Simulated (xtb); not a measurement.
# Si2H4ClOF (SMILES O[SiH2][SiH](F)Cl) at 3 levels

We compute a comparison of 3 runs (GFN-FF, GFN2-xTB, GFN0-xTB) of Si2H4ClOF. 

Program for the calculation: xtb 6.7.1.

2 further runs of the same task are left out: 2 set aside as unsound or not needed.

**1. The structure to begin with**

Si2H4ClOF: 9 atoms, total charge 0, spin state singlet. SMILES: `O[SiH2][SiH](F)Cl`. Geometry: optimised at GFN2-xTB. This is one conformer, not always the lowest.

Bond lengths: O1–Si2 1.624 Å, Si2–Si3 2.302 Å, Si3–F4 1.617 Å, Si3–Cl5 2.027 Å, O1–H6 0.953 Å, Si2–H7 1.471 Å, Si2–H8 1.459 Å, Si3–H9 1.459 Å. Some angles: O1–Si2–Si3 111.2°, Si2–Si3–F4 106.3°, Si2–Si3–Cl5 114.4°, F4–Si3–Cl5 104.7°, O1–Si2–H7 109.8°, O1–Si2–H8 100.5°, Si3–Si2–H7 112.6°, Si3–Si2–H8 112.0°, Si2–O1–H6 124.0°, Si2–Si3–H9 122.3°.

**2. Energy and gradient at GFN-FF (run 1)**

coord

```
$coord
      1.718630321302      1.721485697476      3.018725990248  o
      1.920441733055     -0.117197034797      0.569691955339  si
     -2.004504309983     -0.895374914561     -1.138781088044  si
     -1.540480170355     -2.679986913231     -3.575514895608  f
     -3.767136904097      2.206746579293     -2.530959331591  cl
      1.077844979429      3.404150751175      2.966361679335  h
      3.692623113277      0.967632372389     -1.275572693027  h
      3.009689319920     -2.371598727501      1.723828957871  h
     -3.939865430793     -2.323352129813      0.209903219019  h
$end
```

Launch:

```
$ xtb coord --grad --gff > coord.out 2> xtb.err
```

Output:

```text
* xtb version 6.7.1
[...]
         ::                     SUMMARY                     ::
         :::::::::::::::::::::::::::::::::::::::::::::::::::::
         :: total energy              -0.804310999477 Eh    ::
         :: gradient norm              0.048814448427 Eh/a0 ::
         ::.................................................::
         :: bond energy               -0.775461420447 Eh    ::
         :: angle energy               0.020034338137 Eh    ::
         :: torsion energy             0.000004580813 Eh    ::
         :: repulsion energy           0.057767066387 Eh    ::
         :: electrostat energy        -0.101991327740 Eh    ::
         :: dispersion energy         -0.004649043442 Eh    ::
         :: HB energy                 -0.000007626621 Eh    ::
         :: XB energy                  0.000000000000 Eh    ::
         :: bonded atm energy         -0.000007566562 Eh    ::
         :: external energy            0.000000000000 Eh    ::
         :: add. restraining           0.000000000000 Eh    ::
         :: total charge               0.000000000000 e     ::
[...]
molecular dipole:
                 x           y           z       tot (Debye)
 q only:        0.452       0.258       0.727       2.273
           -------------------------------------------------
          | TOTAL ENERGY               -0.804310999477 Eh   |
          | GRADIENT NORM               0.048814448427 Eh/α |
           -------------------------------------------------
########################################################################
[WARNING] Runtime exception occurred
-1- gfnff_setup: Could not read topology file.
########################################################################
[...]
```

Standard error:

```text
normal termination of xtb
```

Wall time 0.021 s (1 thread of Intel Xeon Platinum 8375C at 2.90GHz (Ice Lake), shared host).

**3. Energy and gradient at GFN2-xTB (run 2)**

geom.xyz

```xyz
9
start
O      0.90946     0.91097     1.59744
Si     1.01625    -0.06202     0.30147
Si    -1.06074    -0.47381    -0.60262
F     -0.81519    -1.41819    -1.89208
Cl    -1.99348     1.16776    -1.33933
H      0.57037     1.80140     1.56973
H      1.95405     0.51205    -0.67500
H      1.59266    -1.25500     0.91221
H     -2.08489    -1.22946     0.11108
```

Launch:

```
$ xtb geom.xyz --chrg 0 --json --gfn 2 --grad -P 1 > xtb.out 2> xtb.err
```

Output:

```text
* xtb version 6.7.1
[...]
          :  # basis functions                  42          :
[...]
          :  # electrons                        32          :
[...]
          :  Hamiltonian                  GFN2-xTB          :
[...]
          :  net charge                          0          :
          :  unpaired electrons                  0          :
[...]
   *** convergence criteria satisfied after 16 iterations ***
[...]
         ::                     SUMMARY                     ::
         :::::::::::::::::::::::::::::::::::::::::::::::::::::
         :: total energy             -19.002901061963 Eh    ::
         :: gradient norm              0.000571448947 Eh/a0 ::
         :: HOMO-LUMO gap              4.460997892409 eV    ::
         ::.................................................::
         :: SCC energy               -19.086977792090 Eh    ::
         :: -> isotropic ES            0.062404772861 Eh    ::
         :: -> anisotropic ES         -0.000897154756 Eh    ::
         :: -> anisotropic XC         -0.001030277548 Eh    ::
         :: -> dispersion             -0.006149475227 Eh    ::
         :: repulsion energy           0.084076730127 Eh    ::
         :: add. restraining           0.000000000000 Eh    ::
         :: total charge               0.000000000000 e     ::
         :::::::::::::::::::::::::::::::::::::::::::::::::::::
[...]
        16        2.0000           -0.3860485             -10.5049 (HOMO)
        17                         -0.2221098              -6.0439 (LUMO)
[...]
          | TOTAL ENERGY              -19.002901061963 Eh   |
          | GRADIENT NORM               0.000571448947 Eh/α |
          | HOMO-LUMO GAP               4.460997892409 eV   |
           -------------------------------------------------
[...]
```

Standard error:

```text
normal termination of xtb
```

Run time: 0.038 s. Hardware: 1 thread of Intel Xeon Platinum 8375C at 2.90GHz (Ice Lake), shared host.

**4. Energy and forces at GFN0-xTB (run 3)**

.CHRG

```
0
```

.UHF

```
0
```

input.xyz

```xyz
9

O      0.90946000     0.91097100     1.59744100
Si     1.01625400    -0.06201800     0.30146800
Si    -1.06073800    -0.47381200    -0.60261700
F     -0.81518700    -1.41818800    -1.89208100
Cl    -1.99348300     1.16776000    -1.33932600
H      0.57037100     1.80139900     1.56973100
H      1.95405200     0.51204900    -0.67500400
H      1.59265900    -1.25499600     0.91221100
H     -2.08488700    -1.22946500     0.11107600
```

Launch:

```
$ xtb input.xyz --gfn0 --grad | tee out.txt
```

Output:

```text
* xtb version 6.7.1
[...]
          :  # basis functions                  46          :
[...]
          :  # electrons                        32          :
[...]
 Zeroth order Hamiltonian       ...        0 min,  0.000 sec ( 10.391%)
[...]
         ::                     SUMMARY                     ::
         :::::::::::::::::::::::::::::::::::::::::::::::::::::
         :: total energy             -17.336667958121 Eh    ::
         :: gradient norm              0.029856525729 Eh/a0 ::
         :: HOMO-LUMO gap              3.621506891331 eV    ::
         ::.................................................::
         :: H0 energy                -17.285723644429 Eh    ::
         :: repulsion energy           0.111099371504 Eh    ::
         :: electrostat energy        -0.159564643254 Eh    ::
         :: -> Gsolv                   0.000000000000 Eh    ::
         ::    -> Gsasa                0.000000000000 Eh    ::
         ::    -> Gshift               0.000000000000 Eh    ::
         :: dispersion energy         -0.002479041941 Eh    ::
         :: short-range corr.         -0.000000000000 Eh    ::
         :: add. restraining           0.000000000000 Eh    ::
         :: total charge               0.000000000000 e     ::
         :::::::::::::::::::::::::::::::::::::::::::::::::::::
[...]
        16        2.0000           -0.3856882             -10.4951 (HOMO)
        17                         -0.2526003              -6.8736 (LUMO)
[...]
          | TOTAL ENERGY              -17.336667958121 Eh   |
          | GRADIENT NORM               0.029856525729 Eh/α |
          | HOMO-LUMO GAP               3.621506891331 eV   |
           -------------------------------------------------
[...]
```

Standard error:

```text
normal termination of xtb
```

It took 0.034 s on 1 thread of Intel Xeon Platinum 8375C at 2.90GHz (Ice Lake), shared host.

**5. Overview of the runs**

```tsv
run	level	energy (Eh)	dipole moment (D)	dispersion energy (kJ/mol)	largest force (eV/Å)	wall time
1	GFN-FF	-0.804311	2.27	-12.21	1.198	0.021 s
2	GFN2-xTB	-19.002901	1.91	-16.15	0.016	0.038 s
3	GFN0-xTB	-17.336668	2.87	-6.51	0.909	0.034 s
```

**6. Results**

```
                             quantity         value
                  run 3: total energy  -17.33667 Eh
                 run 3: dipole moment        2.87 D
                   run 3: HOMO energy     -10.50 eV
                   run 3: LUMO energy      -6.87 eV
                 run 3: HOMO–LUMO gap       3.62 eV
             run 3: dispersion energy  -6.51 kJ/mol
      run 3: largest force on an atom    0.909 eV/Å
run 3: mean polarisability (D4 model)    82.4 bohr³
```

What this shows: The dipole moment (its size) runs from 1.91 D (GFN2-xTB) to 2.87 D (GFN0-xTB). Force-field and semi-empirical energies have zeros of their own, so their totals don't compare. All runs together took 0.093 s, the longest 0.038 s.
